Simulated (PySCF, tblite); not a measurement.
# C5H10O: Lewis adducts, NMR shifts, part 3 of 3

tblite 0.8.0 and PySCF 2.14.0. Atoms count from 0. The steps go on from the part before.

### 19 NMR shifts (C5H11O−): GIAO PBE0/pcSseg-1

Job settings and geometry (Å):

```
{"job": {"kind": "nmr", "xc": "PBE0", "basis": "pcSseg-1", "pop": false}, "charge": -1, "multiplicity": 1}
C      2.014233    -0.159582    -0.116261
C      0.606837    -0.482162    -0.600014
C     -0.493692     0.043498     0.323504
C     -1.815098    -0.662567     0.054548
C     -0.653807     1.598011     0.200399
O      0.432860     2.324862     0.396790
H      2.242536    -0.701641     0.818933
H      2.048537     0.923828     0.095023
H      2.780849    -0.436724    -0.862707
H      0.450610    -0.026226    -1.597832
H      0.492689    -1.576966    -0.743917
H     -0.189031    -0.160363     1.370488
H     -2.117478    -0.530221    -1.000279
H     -2.622465    -0.241805     0.678999
H     -1.762019    -1.748692     0.250697
H     -1.526999     1.833190     0.903845
H     -1.133398     1.723651    -0.836808
```

With the program's defaults for keys left out, this is: GIAO PBE0/pcSseg-1 NMR shielding, non-relativistic, gas phase.

Standard output:

```text
coarse grid: 13336 points
cycle   1  E = -271.7247249020  dE =  4.575e-01  |g| = 1.001e+00  |ddm| = 3.389e+00
cycle   2  E = -266.7414613708  dE =  4.983e+00  |g| = 3.030e+00  |ddm| = 1.950e+01
cycle   3  E = -271.8379020199  dE = -5.096e+00  |g| = 6.520e-01  |ddm| = 1.951e+01
cycle   4  E = -271.9261414029  dE = -8.824e-02  |g| = 3.214e-01  |ddm| = 7.775e-01
cycle   5  E = -271.9526186580  dE = -2.648e-02  |g| = 8.923e-02  |ddm| = 6.631e-01
cycle   6  E = -271.9539962976  dE = -1.378e-03  |g| = 3.900e-02  |ddm| = 1.955e-01
cycle   7  E = -271.9543175043  dE = -3.212e-04  |g| = 8.179e-03  |ddm| = 4.567e-02
cycle   8  E = -271.9543332569  dE = -1.575e-05  |g| = 2.404e-03  |ddm| = 9.692e-03
cycle   9  E = -271.9543343407  dE = -1.084e-06  |g| = 6.240e-04  |ddm| = 2.798e-03
final grid: 126344 points
cycle  10  E = -272.0030433471  dE = -4.148e-05  |g| = 1.024e-02  |ddm| = 3.431e-02
cycle  11  E = -272.0030130080  dE =  3.034e-05  |g| = 1.602e-02  |ddm| = 2.950e-02
cycle  12  E = -272.0030655900  dE = -5.258e-05  |g| = 1.877e-03  |ddm| = 2.211e-02
cycle  13  E = -272.0030663266  dE = -7.366e-07  |g| = 2.131e-04  |ddm| = 3.155e-03
cycle  14  E = -272.0030663364  dE = -9.770e-09  |g| = 8.558e-05  |ddm| = 3.960e-04
cycle  15  E = -272.0030663380  dE = -1.570e-09  |g| = 2.579e-05  |ddm| = 1.166e-04
cycle  16  E = -272.0030663381  dE = -1.628e-10  |g| = 3.156e-06  |ddm| = 3.880e-05
converged SCF energy = -272.0030663381

GIAO shielding tensors (ppm)
atom      isotropic    diamagn.    paramagn.     s11        s22        s33       span
  0 C      167.501     246.254     -78.753    153.057    169.097    180.349     27.292
  1 C      144.978     246.327    -101.349    133.060    134.652    167.222     34.162
  2 C      138.781     247.149    -108.368    118.910    142.103    155.331     36.421
  3 C      164.436     247.635     -83.199    143.837    159.215    190.256     46.419
  4 C       86.869     233.212    -146.343     53.490     65.108    142.007     88.517
  5 O      216.965     400.688    -183.723     88.522    248.892    313.481    224.960
  6 H       31.109      30.636       0.472     27.386     29.523     36.416      9.030
  7 H       26.190      28.755      -2.565     17.829     27.333     33.407     15.578
  8 H       31.123      29.285       1.838     26.739     28.767     37.863     11.124
  9 H       30.017      31.636      -1.619     26.904     29.727     33.421      6.517
 10 H       30.391      32.200      -1.809     25.330     31.176     34.667      9.337
 11 H       30.733      33.178      -2.445     26.140     31.546     34.513      8.373
 12 H       30.744      30.696       0.048     27.461     29.243     35.529      8.068
 13 H       30.494      30.181       0.313     26.458     28.247     36.776     10.318
 14 H       31.250      30.833       0.417     27.632     29.034     37.083      9.451
 15 H       25.297      27.841      -2.543     19.860     26.643     29.390      9.530
 16 H       25.908      28.132      -2.224     21.381     26.191     30.151      8.770
```

It took 16 s on 1 thread of Arm Neoverse V1, shared host; peak memory 0.89 GiB.

No reference compound was run at this level, so shieldings alone are listed. Atoms listed in one row are averaged.

| atoms | environment | σ (ppm) |
| --- | --- | --- |
| C4 | sp3 CH2 bonded to O | 86.9 |
| C2 | sp3 CH | 138.8 |
| C1 | sp3 CH2 | 145.0 |
| C3 | methyl carbon | 164.4 |
| C0 | methyl carbon | 167.5 |
| H15 | hydrogen on an sp3 CH2 bonded to O | 25.30 |
| H16 | hydrogen on an sp3 CH2 bonded to O | 25.91 |
| H6, H7, H8 | hydrogen on a methyl carbon | 29.47 |
| H9 | hydrogen on an sp3 CH2 | 30.02 |
| H10 | hydrogen on an sp3 CH2 | 30.39 |
| H11 | hydrogen on an sp3 CH | 30.73 |
| H12, H13, H14 | hydrogen on a methyl carbon | 30.83 |
| O5 | oxygen bonded to C | 217.0 |

### 20 NMR shifts (C6H13O−): GIAO PBE0/pcSseg-1

Job settings and geometry (Å):

```
{"job": {"kind": "nmr", "xc": "PBE0", "basis": "pcSseg-1", "pop": false}, "charge": -1, "multiplicity": 1}
C      1.918427    -0.061873    -0.371652
C      0.471729    -0.444190    -0.654231
C     -0.521867     0.024677     0.413323
C     -1.821414    -0.768955     0.322015
C     -0.745544     1.585619     0.427910
O      0.364330     2.282277     0.642247
H      2.290148    -0.579693     0.530123
H      1.951939     1.021890    -0.168112
H      2.583517    -0.329140    -1.212983
H      0.166516    -0.023756    -1.630878
H      0.389222    -1.544507    -0.771652
H     -0.064151    -0.180169     1.401005
H     -2.245223    -0.735195    -0.697036
H     -2.583219    -0.357935     1.007076
H     -1.674077    -1.834312     0.578227
H     -1.533827     1.702823     1.254198
C     -1.496189     2.050518    -0.851657
H     -0.847600     1.934592    -1.738114
H     -2.456809     1.531141    -1.038114
H     -1.699891     3.127682    -0.741960
```

Level: GIAO PBE0/pcSseg-1 NMR shielding, non-relativistic, gas phase.

Standard output:

```text
coarse grid: 15664 points
cycle   1  E = -310.9687538602  dE =  5.252e-01  |g| = 1.026e+00  |ddm| = 3.691e+00
cycle   2  E = -306.1510712595  dE =  4.818e+00  |g| = 3.156e+00  |ddm| = 1.870e+01
cycle   3  E = -311.0989081887  dE = -4.948e+00  |g| = 6.509e-01  |ddm| = 1.868e+01
cycle   4  E = -311.1923113161  dE = -9.340e-02  |g| = 2.723e-01  |ddm| = 8.374e-01
cycle   5  E = -311.2118605073  dE = -1.955e-02  |g| = 7.994e-02  |ddm| = 5.763e-01
cycle   6  E = -311.2129074622  dE = -1.047e-03  |g| = 3.501e-02  |ddm| = 1.563e-01
cycle   7  E = -311.2131665991  dE = -2.591e-04  |g| = 7.104e-03  |ddm| = 4.106e-02
cycle   8  E = -311.2131784383  dE = -1.184e-05  |g| = 1.928e-03  |ddm| = 8.102e-03
cycle   9  E = -311.2131791253  dE = -6.870e-07  |g| = 6.137e-04  |ddm| = 2.320e-03
final grid: 148296 points
cycle  10  E = -311.2682169397  dE = -4.723e-05  |g| = 1.110e-02  |ddm| = 3.570e-02
cycle  11  E = -311.2681782124  dE =  3.873e-05  |g| = 1.779e-02  |ddm| = 3.422e-02
cycle  12  E = -311.2682431971  dE = -6.498e-05  |g| = 2.154e-03  |ddm| = 2.586e-02
cycle  13  E = -311.2682441639  dE = -9.668e-07  |g| = 2.452e-04  |ddm| = 3.791e-03
cycle  14  E = -311.2682441763  dE = -1.246e-08  |g| = 1.017e-04  |ddm| = 4.750e-04
cycle  15  E = -311.2682441786  dE = -2.254e-09  |g| = 2.965e-05  |ddm| = 1.517e-04
cycle  16  E = -311.2682441788  dE = -2.167e-10  |g| = 4.629e-06  |ddm| = 4.766e-05
converged SCF energy = -311.2682441788

GIAO shielding tensors (ppm)
atom      isotropic    diamagn.    paramagn.     s11        s22        s33       span
  0 C      166.706     246.182     -79.476    152.876    167.102    180.139     27.263
  1 C      153.761     246.142     -92.381    135.092    152.425    173.766     38.674
  2 C      135.887     246.053    -110.166    113.014    141.089    153.558     40.544
  3 C      160.344     247.825     -87.481    143.162    155.968    181.902     38.740
  4 C       95.454     231.489    -136.035     54.377     86.989    144.995     90.619
  5 O      177.576     401.378    -223.802     82.199    201.558    248.971    166.772
  6 H       31.004      30.770       0.233     27.296     29.175     36.540      9.244
  7 H       26.406      29.132      -2.726     18.002     28.094     33.122     15.120
  8 H       31.154      29.515       1.639     26.709     28.661     38.092     11.383
  9 H       29.854      32.349      -2.494     26.732     30.341     32.490      5.759
 10 H       30.772      32.400      -1.628     25.162     31.527     35.626     10.464
 11 H       30.106      33.462      -3.356     26.131     30.491     33.696      7.565
 12 H       31.218      31.630      -0.412     28.180     30.359     35.116      6.936
 13 H       30.423      30.823      -0.400     26.425     28.529     36.316      9.891
 14 H       30.867      31.007      -0.140     26.582     28.686     37.333     10.751
 15 H       25.919      29.016      -3.097     22.000     25.358     30.398      8.398
 16 C      160.391     250.093     -89.702    145.577    151.043    184.552     38.974
 17 H       30.813      31.816      -1.003     27.228     31.917     33.293      6.064
 18 H       30.492      31.539      -1.047     25.575     30.337     35.562      9.987
 19 H       30.646      30.089       0.557     27.708     28.346     35.883      8.175
```

Wall time 25 s (1 thread of Arm Neoverse V1, shared host); peak memory 1 GiB.

No reference compound was run at this level, so shieldings alone are listed. Atoms listed in one row are averaged.

| atoms | environment | σ (ppm) |
| --- | --- | --- |
| C4 | carbon bonded to 2 C, O, H | 95.5 |
| C2 | carbon bonded to 3 C, H | 135.9 |
| C1 | carbon bonded to 2 C, 2 H | 153.8 |
| C3 | carbon bonded to C, 3 H | 160.3 |
| C16 | carbon bonded to C, 3 H | 160.4 |
| C0 | carbon bonded to C, 3 H | 166.7 |
| H15 | hydrogen on a carbon bonded to 2 C, O | 25.92 |
| H6, H7, H8 | hydrogen on a carbon bonded to C | 29.52 |
| H9 | hydrogen on a carbon bonded to 2 C | 29.85 |
| H11 | hydrogen on a carbon bonded to 3 C | 30.11 |
| H17, H18, H19 | hydrogen on a carbon bonded to C | 30.65 |
| H10 | hydrogen on a carbon bonded to 2 C | 30.77 |
| H12, H13, H14 | hydrogen on a carbon bonded to C | 30.84 |
| O5 | oxygen bonded to C | 177.6 |

### 21 Spectra of the species

Job settings and geometry (Å):

```
{"job": {"kind": "la", "atoms": [4], "partners": ["H-", "CH3-"], "geom": {"xc": "PBE0", "basis": "ma-def2-SVP", "d3": "d3bj", "grid": 1}, "level": {"xc": "wB97X", "basis": "ma-def2-TZVP", "d3": "d3bj", "solvents": ["dichloromethane"]}, "spectra": true}, "charge": 0, "multiplicity": 1}
C      2.029986    -0.344932    -0.042772
C      0.601980    -0.609276    -0.496027
C     -0.458799     0.080991     0.353611
C     -1.876467    -0.423213     0.064729
C     -0.460632     1.583088     0.201742
O      0.161603     2.204924    -0.619135
H      2.187059    -0.676020     0.996795
H      2.277026     0.724924    -0.101212
H      2.751416    -0.886151    -0.673117
H      0.476811    -0.286658    -1.543287
H      0.402401    -1.694020    -0.480066
H     -0.254215    -0.105266     1.426998
H     -2.129813    -0.288817    -0.998630
H     -2.633391     0.107895     0.663108
H     -1.957318    -1.494797     0.299000
H     -1.138537     2.119399     0.918176
```

Standard output:

```text
nmr CC[C@H](C)C=O +0: GIAO PBE0/pcSseg-1 NMR shielding, non-relativistic, gas phase
nmr CC[C@H](C)C[O-] -1: GIAO PBE0/pcSseg-1 NMR shielding, non-relativistic, gas phase
nmr CC[C@H](C)[C@H](C)[O-] -1: GIAO PBE0/pcSseg-1 NMR shielding, non-relativistic, gas phase
```

Wall time 55 s (1 thread of Arm Neoverse V1, shared host); peak memory 1 GiB.

This step only lists the spectra that were run on the species above.

### 22 Outcome

What follows sums up all 3 parts.

| quantity | value |
| --- | --- |
| strongest single infrared mode (GFN2-xTB) | 1796 cm⁻¹, 278 km/mol |
| zero-point energy (GFN2-xTB) | 87.2 kcal/mol |
| point group | C1 |
| rotational constants (main isotopes) | 3.97, 3.22, 2.01 GHz |
| binding enthalpy (−ΔH), H- (wB97X-D3(BJ)/ma-def2-TZVP) | 151.9 kJ/mol |
| binding enthalpy (−ΔH), CH3- (wB97X-D3(BJ)/ma-def2-TZVP) | 201.4 kJ/mol |
| shieldings of C, H (PBE0/pcSseg-1) | C4 -23.3, C2 132.9, C1 159.0, C3 168.0, C0 170.3, H15 21.5, H11 29.5, H9 29.6 ppm and more |

**Reading.** All 42 modes are real, so the xTB geometry is a minimum. The strongest single mode, at 1796 cm⁻¹, moves mainly C4 and O5. Unscaled tight-binding wavenumbers are off by several per cent, some by more. Its intensities can rank the bands wrongly. The optimisation took 3 steps and gained 0.047 eV; among the close pairs (by a distance rule), C0–H6 changed most, from 1.089 to 1.102 Å (PBE0/ma-def2-SVP). No frequency check was run at this level, so the end point may be a saddle. At wB97X-D3(BJ)/ma-def2-TZVP the binding enthalpy (−ΔH) runs from 151.9 kJ/mol (H-) to 201.4 kJ/mol (CH3-). At PBE0/pcSseg-1: The largest span, 1347 ppm, is at O5, where the paramagnetic term is -753 ppm.
